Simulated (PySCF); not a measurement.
# CH8SSeSi2: core binding energies at several levels of theory, part 2 of 4

PySCF 2.14.0. Atoms count from 0. Earlier steps stand in the parts before.

### 5 X-ray photoelectron lines: PBE0, X2C

The job: settings as JSON, then the geometry in Å.

```
{"job": {"kind": "xps", "xc": "PBE0"}, "charge": 0, "multiplicity": 1}
Si     2.343832    -0.064909    -0.083548
S      0.768897    -1.486153    -0.375563
C     -0.675530    -0.399439    -0.097011
Si    -2.254709    -1.415481    -0.309562
Se    -4.113248    -0.141778     0.065409
H      2.290504     0.519672     1.291261
H      2.248153     1.051746    -1.073352
H      3.618276    -0.814387    -0.276298
H     -0.658477     0.032029     0.916919
H     -0.682515     0.430371    -0.823560
H     -2.310770    -2.492657     0.718137
H     -2.277683    -1.999529    -1.681447
H     -3.899220     0.670519    -1.143652
```

With the program's defaults for keys left out, this is: delta-SCF UKS PBE0, pcX-2 on the ionised atom, pcseg-1 elsewhere, spin-free X2C.

The log of the run:

```text
ground state, core basis on atom 0 (Si), 177 functions
  cycle   1  E = -3444.83247287  |g| = 2.77e-01
  cycle   2  E = -3444.83585890  |g| = 2.61e-01
  cycle   3  E = -3444.85804320  |g| = 2.35e-02
  cycle   4  E = -3444.85821399  |g| = 8.12e-03
  cycle   5  E = -3444.85823263  |g| = 2.13e-03
  cycle   6  E = -3444.85823328  |g| = 6.66e-04
  cycle   7  E = -3444.85823304  |g| = 1.84e-04
  E(ground) = -3444.86078409 Eh
hole in Si 1s of atom 0
  cycle   1  E = -3375.97820996  |g| = 4.38e+00
  cycle   2  E = -3374.65903697  |g| = 2.31e+00
  cycle   3  E = -3368.87161661  |g| = 2.30e+00
  cycle   4  E = -3377.01394553  |g| = 2.79e-01
  cycle   5  E = -3377.04904834  |g| = 1.52e-01
  cycle   6  E = -3377.06341211  |g| = 4.56e-02
  cycle   7  E = -3377.06482084  |g| = 1.13e-02
  cycle   8  E = -3377.06489224  |g| = 3.99e-03
  cycle   9  E = -3377.06490145  |g| = 1.18e-03
  cycle  10  E = -3377.06490413  |g| = 3.05e-04
  E(ion) = -3377.06742866 Eh   <S^2> = 0.7521   hole on atom = 1.000   binding energy = 1844.751 eV
hole in Si 2p of atom 0
  cycle   1  E = -3440.58880760  |g| = 1.22e+00
  cycle   2  E = -3439.05975180  |g| = 1.47e+00
  cycle   3  E = -3440.66039942  |g| = 5.59e-01
  cycle   4  E = -3440.90931793  |g| = 1.18e-01
  cycle   5  E = -3440.92334753  |g| = 5.61e-02
  cycle   6  E = -3440.92498972  |g| = 2.22e-02
  cycle   7  E = -3440.92525828  |g| = 5.58e-03
  cycle   8  E = -3440.92527692  |g| = 1.63e-03
  cycle   9  E = -3440.92527886  |g| = 6.53e-04
  cycle  10  E = -3440.92528176  |g| = 2.26e-04
  E(ion) = -3440.92786303 Eh   <S^2> = 0.7541   hole on atom = 1.002   binding energy = 107.020 eV
  2p3/2 = 106.779 eV   2p1/2 = 107.396 eV
ground state, core basis on atom 1 (S), 177 functions
  cycle   1  E = -3444.92907176  |g| = 2.77e-01
  cycle   2  E = -3444.92916224  |g| = 3.18e-02
  cycle   3  E = -3444.92917275  |g| = 2.41e-02
  cycle   4  E = -3444.92929249  |g| = 4.76e-03
  cycle   5  E = -3444.92929736  |g| = 1.25e-03
  cycle   6  E = -3444.92929955  |g| = 1.23e-04
  E(ground) = -3444.93193554 Eh
hole in S 1s of atom 1
  cycle   1  E = -3352.79323694  |g| = 5.13e+00
  cycle   2  E = -3351.65404661  |g| = 2.46e+00
  cycle   3  E = -3344.28756664  |g| = 2.76e+00
  cycle   4  E = -3353.97334898  |g| = 2.29e-01
  cycle   5  E = -3353.97135224  |g| = 2.59e-01
  cycle   6  E = -3354.01040454  |g| = 3.63e-02
  cycle   7  E = -3354.01103528  |g| = 1.29e-02
  cycle   8  E = -3354.01114072  |g| = 2.84e-03
  cycle   9  E = -3354.01114540  |g| = 1.12e-03
  cycle  10  E = -3354.01114555  |g| = 2.69e-04
  E(ion) = -3354.01373407 Eh   <S^2> = 0.7517   hole on atom = 1.000   binding energy = 2474.010 eV
hole in S 2p of atom 1
  cycle   1  E = -3438.28400512  |g| = 1.52e+00
  cycle   2  E = -3436.85775214  |g| = 1.70e+00
  cycle   3  E = -3438.37610927  |g| = 6.91e-01
  cycle   4  E = -3438.71157623  |g| = 1.38e-01
  cycle   5  E = -3438.71939288  |g| = 1.20e-01
  cycle   6  E = -3438.72697490  |g| = 1.47e-02
  cycle   7  E = -3438.72708882  |g| = 4.48e-03
  cycle   8  E = -3438.72710243  |g| = 1.04e-03
  cycle   9  E = -3438.72710347  |g| = 2.77e-04
  E(ion) = -3438.72964724 Eh   <S^2> = 0.7522   hole on atom = 1.001   binding energy = 168.773 eV
  2p3/2 = 168.477 eV   2p1/2 = 169.704 eV
ground state, core basis on atom 2 (C), 166 functions
  cycle   1  E = -3444.79395390  |g| = 5.89e-02
  cycle   2  E = -3444.79391139  |g| = 2.15e-02
  cycle   3  E = -3444.79390163  |g| = 2.21e-02
  cycle   4  E = -3444.79403775  |g| = 1.92e-03
  cycle   5  E = -3444.79404166  |g| = 1.77e-04
  E(ground) = -3444.79644856 Eh
hole in C 1s of atom 2
  cycle   1  E = -3433.53181001  |g| = 1.52e+00
  cycle   2  E = -3432.66986833  |g| = 1.92e+00
  cycle   3  E = -3434.05745156  |g| = 3.39e-01
  cycle   4  E = -3434.10720182  |g| = 1.29e-01
  cycle   5  E = -3434.11747045  |g| = 3.14e-02
  cycle   6  E = -3434.11808609  |g| = 6.16e-03
  cycle   7  E = -3434.11811830  |g| = 2.14e-03
  cycle   8  E = -3434.11812395  |g| = 9.37e-04
  cycle   9  E = -3434.11812588  |g| = 4.46e-04
  E(ion) = -3434.12045164 Eh   <S^2> = 0.7672   hole on atom = 1.000   binding energy = 290.509 eV
ground state, core basis on atom 3 (Si), 177 functions
  cycle   1  E = -3444.85957835  |g| = 2.09e-01
  cycle   2  E = -3444.85959807  |g| = 3.16e-02
  cycle   3  E = -3444.85956471  |g| = 2.86e-02
  cycle   4  E = -3444.85975211  |g| = 5.44e-03
  cycle   5  E = -3444.85975925  |g| = 8.60e-04
  cycle   6  E = -3444.85975900  |g| = 6.92e-05
  E(ground) = -3444.86200750 Eh
hole in Si 1s of atom 3
  cycle   1  E = -3375.97486737  |g| = 4.39e+00
  cycle   2  E = -3376.11591239  |g| = 2.03e+00
  cycle   3  E = -3376.66075241  |g| = 7.73e-01
  cycle   4  E = -3377.01079343  |g| = 2.85e-01
  cycle   5  E = -3377.06482975  |g| = 7.11e-02
  cycle   6  E = -3377.06710648  |g| = 3.15e-02
  cycle   7  E = -3377.06764530  |g| = 4.97e-03
  cycle   8  E = -3377.06766082  |g| = 1.38e-03
  cycle   9  E = -3377.06766232  |g| = 3.22e-04
  E(ion) = -3377.06988719 Eh   <S^2> = 0.7521   hole on atom = 1.000   binding energy = 1844.718 eV
hole in Si 2p of atom 3
  cycle   1  E = -3440.58590804  |g| = 1.23e+00
  cycle   2  E = -3440.43184414  |g| = 1.10e+00
  cycle   3  E = -3440.87150451  |g| = 2.80e-01
  cycle   4  E = -3440.92451439  |g| = 7.49e-02
  cycle   5  E = -3440.92767743  |g| = 3.25e-02
  cycle   6  E = -3440.92825511  |g| = 5.53e-03
  cycle   7  E = -3440.92827293  |g| = 1.26e-03
  cycle   8  E = -3440.92827270  |g| = 6.35e-04
  cycle   9  E = -3440.92827390  |g| = 1.88e-04
  E(ion) = -3440.93046801 Eh   <S^2> = 0.7541   hole on atom = 1.002   binding energy = 106.983 eV
  2p3/2 = 106.733 eV   2p1/2 = 107.351 eV
```

It took 74 s on 1 thread of Intel Xeon Platinum 8488C, shared host; peak memory 0.77 GiB.

Binding energies by hole, beside the orbital energy of the ground state; the difference holds orbital relaxation and, for a density functional, its self-interaction error:

```csv
hole,stands for,environment,ΔSCF (eV; 2p as the shell's mean),−ε (eV),⟨S²⟩
Si1s on Si0,Si0,"silicon bonded to S, 3 H",1844.75,1807.3,0.752
Si2p on Si0,Si0,"silicon bonded to S, 3 H",106.98,100.2,0.754
S1s on S1,S1,"sulfur bonded to C, Si",2474.01,2429.8,0.752
S2p on S1,S1,"sulfur bonded to C, Si",168.89,161.5,0.752
C1s on C2,C2,sp3 CH2 bonded to S and Si,290.51,279.5,0.767
Si1s on Si3,Si3,"silicon bonded to C, Se, 2 H",1844.72,1807.4,0.752
Si2p on Si3,Si3,"silicon bonded to C, Se, 2 H",106.94,100.3,0.754
```

With the spin-orbit splitting: Si0 2p3/2 106.78, 2p1/2 107.40 eV; S1 2p3/2 168.48, 2p1/2 169.70 eV; Si3 2p3/2 106.73, 2p1/2 107.35 eV. The table gives each 2p level as the mean over the whole 2p shell (two parts 2p3/2, one part 2p1/2), which differs a little from the single hole in the log.

### 6 Core holes by ΔSCF: PBE, X2C

Settings changed since step 5:

```diff
@@ -1,2 +1,2 @@
-{"job": {"kind": "xps", "xc": "PBE0"}, "charge": 0, "multiplicity": 1}
+{"job": {"kind": "xps", "xc": "PBE"}, "charge": 0, "multiplicity": 1}
 Si     2.343832    -0.064909    -0.083548
```

With the program's defaults for keys left out, this is: delta-SCF UKS PBE, pcX-2 on the ionised atom, pcseg-1 elsewhere, spin-free X2C.

The log of the run:

```text
ground state, core basis on atom 0 (Si), 177 functions
  cycle   1  E = -3444.65637651  |g| = 3.51e-01
  cycle   2  E = -3444.62200297  |g| = 4.88e-01
  cycle   3  E = -3444.69376776  |g| = 7.81e-02
  cycle   4  E = -3444.69534918  |g| = 3.63e-02
  cycle   5  E = -3444.69574666  |g| = 8.76e-03
  cycle   6  E = -3444.69577439  |g| = 1.75e-03
  cycle   7  E = -3444.69577279  |g| = 3.82e-04
  E(ground) = -3444.69931932 Eh
hole in Si 1s of atom 0
  cycle   1  E = -3375.85051599  |g| = 4.42e+00
  cycle   2  E = -3370.41730460  |g| = 3.35e+00
  cycle   3  E = -3346.60304640  |g| = 3.87e+00
  cycle   4  E = -3376.45201629  |g| = 8.00e-01
  cycle   5  E = -3375.59300758  |g| = 1.34e+00
  cycle   6  E = -3376.91674079  |g| = 2.07e-01
  cycle   7  E = -3376.91774272  |g| = 1.96e-01
  cycle   8  E = -3376.94533892  |g| = 4.67e-02
  cycle   9  E = -3376.94677533  |g| = 1.71e-02
  cycle  10  E = -3376.94692844  |g| = 6.62e-03
  cycle  11  E = -3376.94695993  |g| = 1.44e-03
  cycle  12  E = -3376.94696219  |g| = 4.41e-04
  E(ion) = -3376.95046962 Eh   <S^2> = 0.7516   hole on atom = 1.000   binding energy = 1843.540 eV
hole in Si 2p of atom 0
  cycle   1  E = -3440.43668187  |g| = 1.23e+00
  cycle   2  E = -3436.27822685  |g| = 2.50e+00
  cycle   3  E = -3440.45451689  |g| = 6.29e-01
  cycle   4  E = -3440.74956255  |g| = 2.18e-01
  cycle   5  E = -3440.77034857  |g| = 9.71e-02
  cycle   6  E = -3440.77601069  |g| = 3.92e-02
  cycle   7  E = -3440.77687178  |g| = 1.16e-02
  cycle   8  E = -3440.77694500  |g| = 4.43e-03
  cycle   9  E = -3440.77696030  |g| = 1.53e-03
  cycle  10  E = -3440.77696154  |g| = 4.19e-04
  E(ion) = -3440.78054518 Eh   <S^2> = 0.7525   hole on atom = 1.002   binding energy = 106.635 eV
  2p3/2 = 106.383 eV   2p1/2 = 107.008 eV
ground state, core basis on atom 1 (S), 177 functions
  cycle   1  E = -3444.76670791  |g| = 3.54e-01
  cycle   2  E = -3444.76663877  |g| = 5.31e-02
  cycle   3  E = -3444.76632256  |g| = 5.48e-02
  cycle   4  E = -3444.76707640  |g| = 1.23e-02
  cycle   5  E = -3444.76711297  |g| = 4.58e-03
  cycle   6  E = -3444.76711938  |g| = 5.27e-04
  cycle   7  E = -3444.76711683  |g| = 1.64e-04
  E(ground) = -3444.77074816 Eh
hole in S 1s of atom 1
  cycle   1  E = -3352.67230149  |g| = 5.17e+00
  cycle   2  E = -3350.26367082  |g| = 3.06e+00
  cycle   3  E = -3336.53870794  |g| = 3.52e+00
  cycle   4  E = -3353.85233998  |g| = 2.53e-01
  cycle   5  E = -3353.83018258  |g| = 3.14e-01
  cycle   6  E = -3353.89710908  |g| = 5.69e-02
  cycle   7  E = -3353.89920060  |g| = 2.54e-02
  cycle   8  E = -3353.89954382  |g| = 7.32e-03
  cycle   9  E = -3353.89957549  |g| = 1.82e-03
  cycle  10  E = -3353.89957561  |g| = 4.98e-04
  E(ion) = -3353.90314767 Eh   <S^2> = 0.7513   hole on atom = 1.000   binding energy = 2472.633 eV
hole in S 2p of atom 1
  cycle   1  E = -3438.13466902  |g| = 1.53e+00
  cycle   2  E = -3435.78103758  |g| = 2.13e+00
  cycle   3  E = -3438.00301159  |g| = 8.79e-01
  cycle   4  E = -3438.55906005  |g| = 1.89e-01
  cycle   5  E = -3438.55136048  |g| = 2.30e-01
  cycle   6  E = -3438.58053482  |g| = 3.17e-02
  cycle   7  E = -3438.58120544  |g| = 8.24e-03
  cycle   8  E = -3438.58125458  |g| = 2.55e-03
  cycle   9  E = -3438.58125768  |g| = 7.55e-04
  cycle  10  E = -3438.58125806  |g| = 1.73e-04
  E(ion) = -3438.58477034 Eh   <S^2> = 0.7513   hole on atom = 1.001   binding energy = 168.329 eV
  2p3/2 = 168.057 eV   2p1/2 = 169.300 eV
ground state, core basis on atom 2 (C), 166 functions
  cycle   1  E = -3444.63047081  |g| = 7.29e-02
  cycle   2  E = -3444.63025176  |g| = 3.30e-02
  cycle   3  E = -3444.62997105  |g| = 4.55e-02
  cycle   4  E = -3444.63056370  |g| = 4.20e-03
  cycle   5  E = -3444.63057032  |g| = 5.09e-04
  cycle   6  E = -3444.63056670  |g| = 1.27e-04
  E(ground) = -3444.63393196 Eh
hole in C 1s of atom 2
  cycle   1  E = -3433.38256925  |g| = 1.53e+00
  cycle   2  E = -3430.08975019  |g| = 2.64e+00
  cycle   3  E = -3431.52471289  |g| = 1.30e+00
  cycle   4  E = -3432.38956830  |g| = 1.09e+00
  cycle   5  E = -3433.93980081  |g| = 2.09e-01
  cycle   6  E = -3433.95183823  |g| = 1.58e-01
  cycle   7  E = -3433.96729343  |g| = 5.82e-02
  cycle   8  E = -3433.96967614  |g| = 3.09e-02
  cycle   9  E = -3433.97014092  |g| = 1.96e-02
  cycle  10  E = -3433.97045946  |g| = 4.30e-03
  cycle  11  E = -3433.97047455  |g| = 1.17e-03
  cycle  12  E = -3433.97047448  |g| = 2.48e-04
  E(ion) = -3433.97370572 Eh   <S^2> = 0.7639   hole on atom = 1.000   binding energy = 290.080 eV
ground state, core basis on atom 3 (Si), 177 functions
  cycle   1  E = -3444.69712152  |g| = 2.67e-01
  cycle   2  E = -3444.69704210  |g| = 4.79e-02
  cycle   3  E = -3444.69676123  |g| = 5.06e-02
  cycle   4  E = -3444.69732803  |g| = 1.20e-02
  cycle   5  E = -3444.69736814  |g| = 2.71e-03
  cycle   6  E = -3444.69737321  |g| = 3.41e-04
  E(ground) = -3444.70052633 Eh
hole in Si 1s of atom 3
  cycle   1  E = -3375.84756047  |g| = 4.42e+00
  cycle   2  E = -3373.61863048  |g| = 2.95e+00
  cycle   3  E = -3366.67780305  |g| = 2.85e+00
  cycle   4  E = -3376.31343746  |g| = 8.05e-01
  cycle   5  E = -3376.62985424  |g| = 6.09e-01
  cycle   6  E = -3376.91208832  |g| = 2.15e-01
  cycle   7  E = -3376.94353848  |g| = 8.70e-02
  cycle   8  E = -3376.94807704  |g| = 4.49e-02
  cycle   9  E = -3376.94940830  |g| = 1.17e-02
  cycle  10  E = -3376.94948188  |g| = 4.56e-03
  cycle  11  E = -3376.94949182  |g| = 9.32e-04
  cycle  12  E = -3376.94949172  |g| = 2.51e-04
  E(ion) = -3376.95261130 Eh   <S^2> = 0.7516   hole on atom = 1.000   binding energy = 1843.515 eV
hole in Si 2p of atom 3
  cycle   1  E = -3440.43416401  |g| = 1.24e+00
  cycle   2  E = -3438.46885089  |g| = 1.91e+00
  cycle   3  E = -3440.51103396  |g| = 5.96e-01
  cycle   4  E = -3440.76361094  |g| = 1.57e-01
  cycle   5  E = -3440.76790560  |g| = 1.41e-01
  cycle   6  E = -3440.77890583  |g| = 3.59e-02
  cycle   7  E = -3440.77967870  |g| = 6.53e-03
  cycle   8  E = -3440.77969886  |g| = 3.17e-03
  cycle   9  E = -3440.77970464  |g| = 7.03e-04
  cycle  10  E = -3440.77970244  |g| = 2.88e-04
  E(ion) = -3440.78278354 Eh   <S^2> = 0.7523   hole on atom = 1.002   binding energy = 106.607 eV
  2p3/2 = 106.347 eV   2p1/2 = 106.973 eV
```

Run time: 29 s. Hardware: 1 thread of Intel Xeon Platinum 8488C, shared host; peak memory 0.61 GiB.

The holes in one table. −ε is the ground-state orbital energy:

```csv
hole,stands for,environment,ΔSCF (eV; 2p as the shell's mean),−ε (eV),⟨S²⟩
Si1s on Si0,Si0,"silicon bonded to S, 3 H",1843.54,1784.1,0.752
Si2p on Si0,Si0,"silicon bonded to S, 3 H",106.59,94.6,0.752
S1s on S1,S1,"sulfur bonded to C, Si",2472.63,2403.0,0.751
S2p on S1,S1,"sulfur bonded to C, Si",168.47,154.8,0.751
C1s on C2,C2,sp3 CH2 bonded to S and Si,290.08,270.2,0.764
Si1s on Si3,Si3,"silicon bonded to C, Se, 2 H",1843.51,1784.2,0.752
Si2p on Si3,Si3,"silicon bonded to C, Se, 2 H",106.56,94.7,0.752
```

With the spin-orbit splitting: Si0 2p3/2 106.38, 2p1/2 107.01 eV; S1 2p3/2 168.06, 2p1/2 169.30 eV; Si3 2p3/2 106.35, 2p1/2 106.97 eV. The table gives each 2p level as the mean over the whole 2p shell (two parts 2p3/2, one part 2p1/2), which differs a little from the single hole in the log.

(Part 2 of 4 ends here.)
